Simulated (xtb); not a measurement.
**B3As3H3F3 ((FBAsH)3 ring), run twice**

Aim: the energy of B3As3H3F3 ((FBAsH)3 ring) at GFN2-xTB.

The calculation is run with xtb 6.7.1.

3 further runs of the same task are left out: 3 that didn't finish.

## (1) The system as given

B3As3H3F3 has 12 atoms, charge 0, and is taken as a singlet. Geometry: a GFN2-xTB relaxation, a rough one for these elements and not checked as a minimum.

Bond lengths: B1–F2 1.331 Å, B1–As3 2.034 Å, As3–B4 2.034 Å, B4–F5 1.331 Å, B4–As6 2.034 Å, As6–B7 2.034 Å, B7–F8 1.331 Å, B1–As9 2.034 Å, B7–As9 2.034 Å, As3–H10 1.525 Å, As6–H11 1.525 Å, As9–H12 1.525 Å. Some angles: F2–B1–As3 115.3°, F2–B1–As9 115.3°, As3–B1–As9 128.6°, B1–As3–B4 79.3°, As3–B4–F5 115.3°, As3–B4–As6 128.6°, F5–B4–As6 115.3°, B4–As6–B7 79.3°, As6–B7–F8 115.3°, As6–B7–As9 128.6°.

## (2) First attempt

geom.xyz reads:

```xyz
12
As3B3F3H3
B      0.14394000     0.71990000    -1.37081000
F     -0.80364000     1.44602000    -1.96029000
As     1.28549000     1.71773000    -0.01471000
B     -0.17842000     0.98341000     1.19212000
F     -1.22197000     1.78984000     1.37460000
As    -0.41080000    -0.91016000     1.89867000
B     -1.05654000    -1.14157000    -0.01646000
F     -2.36484000    -0.97618000    -0.19944000
As     0.04676000    -1.28171000    -1.71974000
H      2.19949000     0.52077000     0.22396000
H      1.02118000    -1.30498000     1.55343000
H      1.33936000    -1.56306000    -0.96131000
```

Command:

```console
$ xtb geom.xyz --scc --gfn 2 --iterations 3 --chrg 0 --parallel 1 | tee run.log
```

Output:

```text
* xtb version 6.7.1
   ID    Z sym.   atoms
    1    5 B      1, 4, 7
    2    9 F      2, 5, 8
    3   33 As     3, 6, 9
    4    1 H      10-12

           -------------------------------------------------
          |                Calculation Setup                |
           -------------------------------------------------

          program call               : xtb geom.xyz --scc --gfn 2 --iterations 3 --chrg 0 --parallel 1
          coordinate file            : geom.xyz
          omp threads                :                     1

           -------------------------------------------------
          |                 G F N 2 - x T B                 |
           -------------------------------------------------

[... 2 lines left out ...]
        zeta-weighting                 0.500000
[... 34 lines left out ...]
          :  -> SCF convergence          0.1000000E-05 Eh   :
          :  -> wf. convergence          0.1000000E-03 e    :
[... 10 lines left out ...]
   *** convergence criteria cannot be satisfied within 3 iterations ***
[... 1 line left out ...]
         #    Occupation            Energy/Eh            Energy/eV
      -------------------------------------------------------------
         1        2.0000           -0.8488863             -23.0994
       ...           ...                  ...                  ...
        18        2.0000           -0.4561102             -12.4114
        19        2.0000           -0.4560500             -12.4098
        20        2.0000           -0.4525844             -12.3154
[... 8 lines of this table left out ...]
        29                         -0.1805134              -4.9120
       ...                                ...                  ...
        54                          1.0332513              28.1162
      -------------------------------------------------------------
                  HL-Gap            0.0461979 Eh            1.2571 eV
             Fermi-level           -0.3714146 Eh          -10.1067 eV

 SCC (total)                   0 d,  0 h,  0 min,  0.010 sec
 SCC setup                      ...        0 min,  0.000 sec (  0.961%)
 Dispersion                     ...        0 min,  0.000 sec (  0.438%)
 classical contributions        ...        0 min,  0.000 sec (  0.156%)
 integral evaluation            ...        0 min,  0.002 sec ( 24.478%)
 iterations                     ...        0 min,  0.002 sec ( 17.962%)
 molecular gradient             ...        0 min,  0.005 sec ( 54.330%)
 printout                       ...        0 min,  0.000 sec (  1.589%)

########################################################################
[ERROR] Program stopped due to fatal error
-3- Single point calculation terminated
-2- xtb_calculator_singlepoint: Electronic structure method terminated
-1- scf: Self consistent charge iterator did not converge
########################################################################
```

Standard error:

```text
ERROR STOP
Error termination. Backtrace:
abnormal termination of xtb
```

Wall time 0.067 s (1 thread of Intel Xeon at 2.70GHz, shared host).

## (3) Diagnosis

The run stopped without converging.

The log says `1- scf: Self consistent charge iterator did not converge`. 

## (4) Try two

start.xyz reads:

```xyz
12

B      0.14394000     0.71990000    -1.37081000
F     -0.80364000     1.44602000    -1.96029000
As     1.28549000     1.71773000    -0.01471000
B     -0.17842000     0.98341000     1.19212000
F     -1.22197000     1.78984000     1.37460000
As    -0.41080000    -0.91016000     1.89867000
B     -1.05654000    -1.14157000    -0.01646000
F     -2.36484000    -0.97618000    -0.19944000
As     0.04676000    -1.28171000    -1.71974000
H      2.19949000     0.52077000     0.22396000
H      1.02118000    -1.30498000     1.55343000
H      1.33936000    -1.56306000    -0.96131000
```

Command:

```console
$ xtb start.xyz --iterations 250 --gfn2 --sp | tee out.txt
```

Output:

```text
* xtb version 6.7.1
[...]
          :  # basis functions                  57          :
[...]
          :  # electrons                        48          :
[...]
          :  Hamiltonian                  GFN2-xTB          :
[...]
          :  net charge                          0          :
          :  unpaired electrons                  0          :
[...]
   *** convergence criteria satisfied after 14 iterations ***
[...]
         ::                     SUMMARY                     ::
         :::::::::::::::::::::::::::::::::::::::::::::::::::::
         :: total energy             -26.626777699266 Eh    ::
         :: gradient norm              0.000142223704 Eh/a0 ::
         :: HOMO-LUMO gap              1.718497134090 eV    ::
         ::.................................................::
         :: SCC energy               -26.704176548971 Eh    ::
         :: -> isotropic ES            0.068413385330 Eh    ::
         :: -> anisotropic ES         -0.003592067767 Eh    ::
         :: -> anisotropic XC         -0.008408774407 Eh    ::
         :: -> dispersion             -0.013882832677 Eh    ::
         :: repulsion energy           0.077398849705 Eh    ::
         :: add. restraining           0.000000000000 Eh    ::
         :: total charge               0.000000000000 e     ::
         :::::::::::::::::::::::::::::::::::::::::::::::::::::
[...]
        24        2.0000           -0.3775569             -10.2738 (HOMO)
        25                         -0.3144032              -8.5553 (LUMO)
[...]
     #   Z          covCN         q      C6AA      α(0)
     1   5 B        2.619     0.292    17.485     7.075
     2   9 F        0.746    -0.266    11.941     4.081
     3  33 As       2.923     0.035   213.218    26.760
     4   5 B        2.619     0.292    17.485     7.075
     5   9 F        0.746    -0.266    11.940     4.081
     6  33 As       2.923     0.035   213.219    26.760
     7   5 B        2.619     0.292    17.485     7.075
     8   9 F        0.746    -0.266    11.940     4.081
     9  33 As       2.923     0.035   213.219    26.760
    10   1 H        0.969    -0.061     4.372     3.268
    11   1 H        0.969    -0.062     4.374     3.268
    12   1 H        0.969    -0.061     4.372     3.268
[...]
     #   Z sym  total        # sym  WBO       # sym  WBO       # sym  WBO
 ---------------------------------------------------------------------------
     1   5 B    3.311 --     2 F    1.074     9 As   0.965     3 As   0.965
                             7 B    0.134     4 B    0.134
     2   9 F    1.210 --     1 B    1.074
     3  33 As   2.998 --     1 B    0.965     4 B    0.964    10 H    0.952
     4   5 B    3.311 --     5 F    1.074     3 As   0.964     6 As   0.964
                             1 B    0.134     7 B    0.134
     5   9 F    1.210 --     4 B    1.074
     6  33 As   2.998 --     7 B    0.965     4 B    0.964    11 H    0.952
     7   5 B    3.311 --     8 F    1.074     6 As   0.965     9 As   0.964
                             1 B    0.134     4 B    0.134
     8   9 F    1.210 --     7 B    1.074
     9  33 As   2.998 --     1 B    0.965     7 B    0.964    12 H    0.952
    10   1 H    0.996 --     3 As   0.952
[...]
molecular dipole:
                 x           y           z       tot (Debye)
 q only:        1.133      -0.583       0.203
   full:        0.014      -0.007       0.003       0.040
molecular quadrupole (traceless):
[...]
          | TOTAL ENERGY              -26.626777699266 Eh   |
          | GRADIENT NORM               0.000142223704 Eh/α |
          | HOMO-LUMO GAP               1.718497134090 eV   |
           -------------------------------------------------
[...]
```

Standard error:

```text
normal termination of xtb
```

Wall time 0.047 s (1 thread of Intel Xeon at 2.70GHz, shared host).

## (5) What came out

At GFN2-xTB:

| quantity | value |
| --- | --- |
| total energy | -26.62678 Eh |
| dipole moment | 0.04 D |
| HOMO energy | -10.27 eV |
| LUMO energy | -8.56 eV |
| HOMO–LUMO gap | 1.72 eV |
| dispersion energy | -36.45 kJ/mol |
| mean polarisability (D4 model) | 123.6 bohr³ |

**Reading.** Mulliken charges run from -0.27 on F2 to +0.29 on B4.
